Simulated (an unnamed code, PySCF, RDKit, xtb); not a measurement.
# Isomers of SnI2F2, a sample narrowed down, part 2 of 2

A sample of isomers of SnI2F2 is drawn. Aim: find which of them has the lowest free energy at 298.15 K, then its properties. The sample is small against all isomers, and the most stable one of this formula need not be in it.

xtb, the unnamed code and PySCF; isolated molecules. Earlier steps stand in the parts before.

**13. Density, orbitals and dipole (PBE0/def2-TZVPD)**

Input file input.yaml:

```yaml
basis:
  gaussian:
    orbitals: def2-TZVPD
crystal:
  periodic: [false, false, false]
  atoms:
    - {symbol: F, position_ang: [0.568645, -1.253258, 0.445822]}
    - {symbol: F, position_ang: [2.482065, 1.035092, 0.853899]}
    - {symbol: I, position_ang: [1.654964, -0.815711, 4.004671]}
    - {symbol: I, position_ang: [-1.073349, 1.880188, 1.679730]}
    - {symbol: Sn, position_ang: [0.957054, 0.186139, 1.659052]}
hamiltonian:
  xc: pbe0
output: {forces: true, orbitals: {seedname: orbitals}}
```

Launch:

```bash
$ dft run input.yaml --threads 2 --pin off --max-ram 5220MiB --events-out events.jsonl --progress --plain --runs-dir runs
```

Standard output, shortened:

```text
Warning: RAYON_NUM_THREADS=2 ignored (pool sized by the plan → 2); use --threads N
Functional definition: PBE0
  name "PBE0"
[...]
1800 factors; their error is unknown
[...]
mean field -27469.92296378 eV, -1009.5010491364 hartree, gradient 2.5e-5 eV, S^2 0.000000; 0 other end points of the search recorded, 0 dependent functions left out
[...]
reference -27469.92300713 eV, -1009.5010507296 hartree; 45, 45 occupied and 209, 209 virtual orbitals, 1800 factors
Total energy: -27469.92300713 eV, -1009.5010507296 hartree
Atom 0 at     0.568645    -1.253258     0.445822 Å, force     0.111705     0.401587     0.334526 eV/Å
Atom 1 at     2.482065     1.035092     0.853899 Å, force    -0.424149    -0.239266     0.220244 eV/Å
Atom 2 at     1.654964    -0.815711     4.004671 Å, force    -0.018406     0.043093    -0.155349 eV/Å
Atom 3 at    -1.073349     1.880188     1.679730 Å, force     0.124790    -0.098384    -0.033425 eV/Å
Atom 4 at     0.957054     0.186139     1.659052 Å, force     0.206060    -0.107031    -0.365996 eV/Å
Dipole moment:    -0.287790     0.149503     0.511054 e Å
```

Wall time 16 s (2 threads of Arm Neoverse V2, shared host); peak memory 1 GiB.

**14. Frequencies after a tight-binding relaxation (GFN2-xTB)**

Input file start.xyz:

```xyz
5
c908b
F      0.568645    -1.253258     0.445822
F      2.482065     1.035092     0.853899
I      1.654964    -0.815711     4.004671
I     -1.073349     1.880188     1.679730
Sn     0.957054     0.186139     1.659052
```

Launch:

```bash
$ xtb start.xyz --gfn 2 --ohess tight
```

Standard output, shortened:

```text
* xtb version 6.7.1
[...]
          :  # basis functions                  38          :
[...]
          :  # electrons                        32          :
[...]
          :  Hamiltonian                  GFN2-xTB          :
[...]
          :  net charge                          0          :
          :  unpaired electrons                  0          :
[...]
   *** convergence criteria satisfied after 19 iterations ***
[...]
   *** GEOMETRY OPTIMIZATION CONVERGED AFTER 9 ITERATIONS ***
[...]
   *** convergence criteria satisfied after 3 iterations ***
[...]
         ::                     SUMMARY                     ::
         :::::::::::::::::::::::::::::::::::::::::::::::::::::
         :: total energy             -19.349310678802 Eh    ::
         :: gradient norm              0.000074759109 Eh/a0 ::
         :: HOMO-LUMO gap              1.619590473365 eV    ::
         ::.................................................::
         :: SCC energy               -19.359009380066 Eh    ::
         :: -> isotropic ES            0.000080049392 Eh    ::
         :: -> anisotropic ES         -0.001695007494 Eh    ::
         :: -> anisotropic XC         -0.005884167848 Eh    ::
         :: -> dispersion             -0.005457249656 Eh    ::
         :: repulsion energy           0.009698701264 Eh    ::
         :: add. restraining           0.000000000000 Eh    ::
         :: total charge               0.000000000000 e     ::
         :::::::::::::::::::::::::::::::::::::::::::::::::::::
[...]
        16        2.0000           -0.4743739             -12.9084 (HOMO)
        17                         -0.4148551             -11.2888 (LUMO)
[...]
     #   Z          covCN         q      C6AA      α(0)
     1   9          0.704    -0.294    12.267     4.136
     2   9          0.704    -0.294    12.267     4.136
     3  53          0.872     0.012   370.834    33.243
     4  53          0.872     0.013   370.829    33.243
     5  50          3.152     0.563   348.192    36.157
[...]
          | TOTAL ENERGY              -19.349310678798 Eh   |
          | TOTAL ENTHALPY            -19.336343305109 Eh   |
          | TOTAL FREE ENERGY         -19.383715935834 Eh   |
          | GRADIENT NORM               0.000074610117 Eh/α |
[...]
```

**15. Electronic excitations (TD-CAM-B3LYP/def2-SVPD)**

An in-house driver calls PySCF's response routines at TD-CAM-B3LYP/def2-SVPD; it has no typed input.

Standard output:

```text
coarse grid: 34680 points
cycle   1  E = -1003.5702880805  dE = -8.179e+01  |g| = 5.219e+00  |ddm| = 1.761e+01
cycle   2  E = -990.9748184331  dE =  1.260e+01  |g| = 6.694e+00  |ddm| = 2.690e+01
cycle   3  E = -1006.8596469473  dE = -1.588e+01  |g| = 2.440e+00  |ddm| = 2.460e+01
cycle   4  E = -1008.7658805766  dE = -1.906e+00  |g| = 1.742e+00  |ddm| = 4.622e+00
cycle   5  E = -1009.1859715281  dE = -4.201e-01  |g| = 6.336e-01  |ddm| = 1.218e+00
cycle   6  E = -1009.3128747514  dE = -1.269e-01  |g| = 2.963e-01  |ddm| = 1.075e+00
cycle   7  E = -1009.3310321532  dE = -1.816e-02  |g| = 8.488e-02  |ddm| = 4.138e-01
cycle   8  E = -1009.3338266454  dE = -2.794e-03  |g| = 2.536e-02  |ddm| = 2.001e-01
cycle   9  E = -1009.3340299111  dE = -2.033e-04  |g| = 5.930e-03  |ddm| = 3.888e-02
cycle  10  E = -1009.3340436924  dE = -1.378e-05  |g| = 2.338e-03  |ddm| = 1.337e-02
cycle  11  E = -1009.3340449715  dE = -1.279e-06  |g| = 1.607e-03  |ddm| = 4.163e-03
final grid: 65344 points
cycle  12  E = -1009.3339662285  dE = -1.152e-07  |g| = 2.155e-03  |ddm| = 3.440e-03
cycle  13  E = -1009.3339652373  dE =  9.911e-07  |g| = 3.322e-03  |ddm| = 3.707e-03
cycle  14  E = -1009.3339670411  dE = -1.804e-06  |g| = 1.010e-04  |ddm| = 2.079e-03
cycle  15  E = -1009.3339670457  dE = -4.625e-09  |g| = 4.333e-05  |ddm| = 2.261e-04
cycle  16  E = -1009.3339670474  dE = -1.721e-09  |g| = 1.613e-05  |ddm| = 1.868e-04
cycle  17  E = -1009.3339670476  dE = -1.260e-10  |g| = 8.144e-06  |ddm| = 4.651e-05
converged SCF energy = -1009.3339670476

Static polarisability (au): isotropic 108.751, principal 83.479 96.486 146.288

Singlet excitations
state   eV       nm        f      main configurations
  1   3.7026    334.9   0.01728   H->L 0.96
  2   3.7755    328.4   0.00000   H-1->L 0.97
  3   3.9963    310.2   0.00834   H-2->L 0.97
  4   4.0527    305.9   0.01066   H-3->L 0.96
  5   5.7596    215.3   0.41384   H-4->L 0.85
  6   6.6766    185.7   0.00000   H->L+1 0.97
  7   6.7085    184.8   0.05083   H-5->L 0.74, H-2->L+1 0.12
  8   6.7691    183.2   0.00683   H-6->L 0.93

Triplet excitations (Tamm-Dancoff, eV): 3.2518 3.3812 3.5624
```

The roots found:

| excited state | energy (eV) | strength |
| --- | --- | --- |
| 1 | 3.703 | 0.0173 |
| 2 | 3.776 | 0.0000 |
| 3 | 3.996 | 0.0083 |
| 4 | 4.053 | 0.0107 |
| 5 | 5.760 | 0.4138 |
| 6 | 6.677 | 0.0000 |
| 7 | 6.708 | 0.0508 |
| 8 | 6.769 | 0.0068 |

**16. The cation at the same geometry (PBE0/def2-TZVPD)**

Edit input.yaml of step 13 so:

```diff
@@ -1,4 +1 @@
-basis:
-  gaussian:
-    orbitals: def2-TZVPD
 crystal:
@@ -11,4 +8,10 @@
     - {symbol: Sn, position_ang: [0.957054, 0.186139, 1.659052]}
+basis:
+  gaussian:
+    orbitals: def2-TZVPD
+magnetization:
+  spin_polarized: true
+  initial_magnetization: 1
+total_charge: 1
 hamiltonian:
   xc: pbe0
-output: {forces: true, orbitals: {seedname: orbitals}}
```

Launch:

```bash
$ dft run input.yaml --threads 2 --pin off --max-ram 5220MiB --events-out events.jsonl --progress --plain --runs-dir runs
```

Standard output:

```text
Warning: RAYON_NUM_THREADS=2 ignored (pool sized by the plan → 2); use --threads N
[... 2 set-up lines as earlier in the session ...]
  parameter a = 0.25
  parameter kappa = 0.804
  parameter beta = 0.06672455060314922
  exchange = (1 - a)*pbe_x(kappa = kappa, mu = beta*pi^2/3) + a*exact_x
  correlation = pbe_c(beta = beta)
1800 factors; their error is unknown
mean field evaluation 1: about -27445.8262 eV, gradient 6.4e1 eV
mean field evaluation 2: about -27247.9986 eV, gradient 2.1e2 eV
mean field evaluation 4: about -27458.7493 eV, gradient 1.1e1 eV
mean field evaluation 8: about -27459.0536 eV, gradient 4.6e-1 eV
mean field evaluation 16: about -27459.5988 eV, gradient 1.8e-3 eV
mean field evaluation 32: about -27459.5988 eV, gradient 9.3e-6 eV
mean field evaluation 64: about -27459.3519 eV, gradient 4.8e0 eV
mean field -27459.59877870 eV, -1009.1216423325 hartree, gradient 5.8e-6 eV, S^2 0.759939; 10 other end points of the search recorded, 0 dependent functions left out
reference -27459.59882090 eV, -1009.1216438836 hartree; 45, 44 occupied and 209, 210 virtual orbitals, 1800 factors
Total energy: -27459.59882090 eV, -1009.1216438836 hartree
```

Run time: 2.6 min. Hardware: 2 threads of Arm Neoverse V2, shared host; peak memory 1.9 GiB.

Difference from the parent: 10.32 eV.

**17. The anion at the same geometry (PBE0/def2-TZVPD)**

Edit input.yaml of step 16 so:

```diff
@@ -11,2 +11,3 @@
     orbitals: def2-TZVPD
+total_charge: -1
 magnetization:
@@ -14,4 +15,5 @@
   initial_magnetization: 1
-total_charge: 1
 hamiltonian:
-  xc: pbe0
+  xc: {name: PBE0}
+scf:
+  lower_state_search: off
```

Launch:

```bash
$ dft run input.yaml --threads 2 --pin off --max-ram 5220MiB --events-out events.jsonl --progress --plain --runs-dir runs
```

Standard output, shortened:

```text
Warning: RAYON_NUM_THREADS=2 ignored (pool sized by the plan → 2); use --threads N
[... 2 set-up lines as earlier in the session ...]
[...]
1800 factors; their error is unknown
[...]
mean field -27471.97371836 eV, -1009.5764129772 hartree, gradient 5.8e-6 eV, S^2 0.753110; 0 other end points of the search recorded, 0 dependent functions left out
reference -27471.97377150 eV, -1009.5764149300 hartree; 46, 45 occupied and 208, 209 virtual orbitals, 1800 factors
Total energy: -27471.97377150 eV, -1009.5764149300 hartree
Checks for a lower state left out: stability, starts, cluster_reference, orbital_swaps, neighbouring_geometries, increment
```

Wall time 15 s (2 threads of Arm Neoverse V2, shared host); peak memory 1.1 GiB.

Parent less the species with the added electron: 2.05 eV.

**18. The triplet at the same geometry (PBE0/def2-TZVPD)**

Input file input.yaml:

```yaml
basis:
  gaussian:
    orbitals: def2-TZVPD
crystal:
  periodic: [false, false, false]
  atoms:
    - symbol: F
      position_ang: [0.568645, -1.253258, 0.445822]
    - symbol: F
      position_ang: [2.482065, 1.035092, 0.853899]
    - symbol: I
      position_ang: [1.654964, -0.815711, 4.004671]
    - symbol: I
      position_ang: [-1.073349, 1.880188, 1.679730]
    - symbol: Sn
      position_ang: [0.957054, 0.186139, 1.659052]
magnetization:
  spin_polarized: true
  initial_magnetization: 2
hamiltonian:
  xc: pbe0
```

Launch:

```bash
$ dft run input.yaml --threads 2 --pin off --max-ram 5220MiB --events-out events.jsonl --progress --plain --runs-dir runs
```

Standard output, shortened:

```text
Warning: RAYON_NUM_THREADS=2 ignored (pool sized by the plan → 2); use --threads N
[... 7 set-up lines as earlier in the session ...]
1800 factors; their error is unknown
mean field evaluation 1: about -27460.4705 eV, gradient 4.1e1 eV
mean field evaluation 2: about -27408.9927 eV, gradient 1.2e2 eV
mean field evaluation 4: about -27465.9562 eV, gradient 4.5e0 eV
mean field evaluation 8: about -27466.0221 eV, gradient 2.0e-1 eV
mean field evaluation 16: about -27466.5730 eV, gradient 2.7e-3 eV
mean field evaluation 32: about -27466.2930 eV, gradient 4.8e0 eV
mean field evaluation 64: about -27466.1225 eV, gradient 4.8e0 eV
mean field -27466.57304190 eV, -1009.3779417778 hartree, gradient 8.7e-6 eV, S^2 2.007772; 10 other end points of the search recorded, 0 dependent functions left out
reference -27466.57309521 eV, -1009.3779437369 hartree; 46, 44 occupied and 208, 210 virtual orbitals, 1800 factors
Total energy: -27466.57309521 eV, -1009.3779437369 hartree
```

Run time: 2.5 min. Hardware: 2 threads of Arm Neoverse V2, shared host; peak memory 2 GiB.

It lies 3.35 eV above the singlet.

**19. Outcome**

The summary covers parts 1 to 2.

| quantity | value |
| --- | --- |
| lowest structure found | [F][Sn]([F])([I])[I], singlet, C2v |
| next finalist | [F][Sn]([F])([I])[I], triplet, 52.1 kcal/mol higher in G |
| share at equilibrium, among the finalists | 100.0 % |
| funnel | 2 starts, 1 minima at GFN2-xTB, 2 screening runs, 2 relaxed, 2 ranked |
| harmonic wavenumbers, lowest and highest (PBE0-D4/def2-SVP) | 52 and 659 cm⁻¹ |
| rotational constants, same geometry | 0.0417, 0.01237, 0.01057 cm⁻¹ |
| dipole moment (PBE0/def2-TZVPD) | 2.91 D |
| HOMO energy (PBE0/def2-TZVPD) | -8.52 eV |
| LUMO energy (PBE0/def2-TZVPD) | -3.69 eV |
| HOMO–LUMO gap (PBE0/def2-TZVPD) | 4.83 eV |
| lowest excitation (TD-CAM-B3LYP/def2-SVPD) | 3.70 eV (f = 0.017) |
| strongest of the states computed, same level | 5.76 eV (f = 0.414) |
| lowest triplet excitation, same level, Tamm-Dancoff | 3.25 eV |
| vertical ionisation energy | 10.32 eV |
| vertical electron affinity | 2.05 eV |
| vertical triplet less singlet | +3.35 eV |

What this shows: `[F][Sn]([F])([I])[I]` comes out lowest. Spin-orbit coupling, which matters for elements this heavy, is left out. Lowest found is not proven lowest: the search is finite, and each finalist counts with one conformer. Only 1 drawn pattern was tried, so whole families of isomers are missing, and the result ranks this sample alone. The lowest isomer need not be the one that is made and kept in a bottle, which depends on barriers.
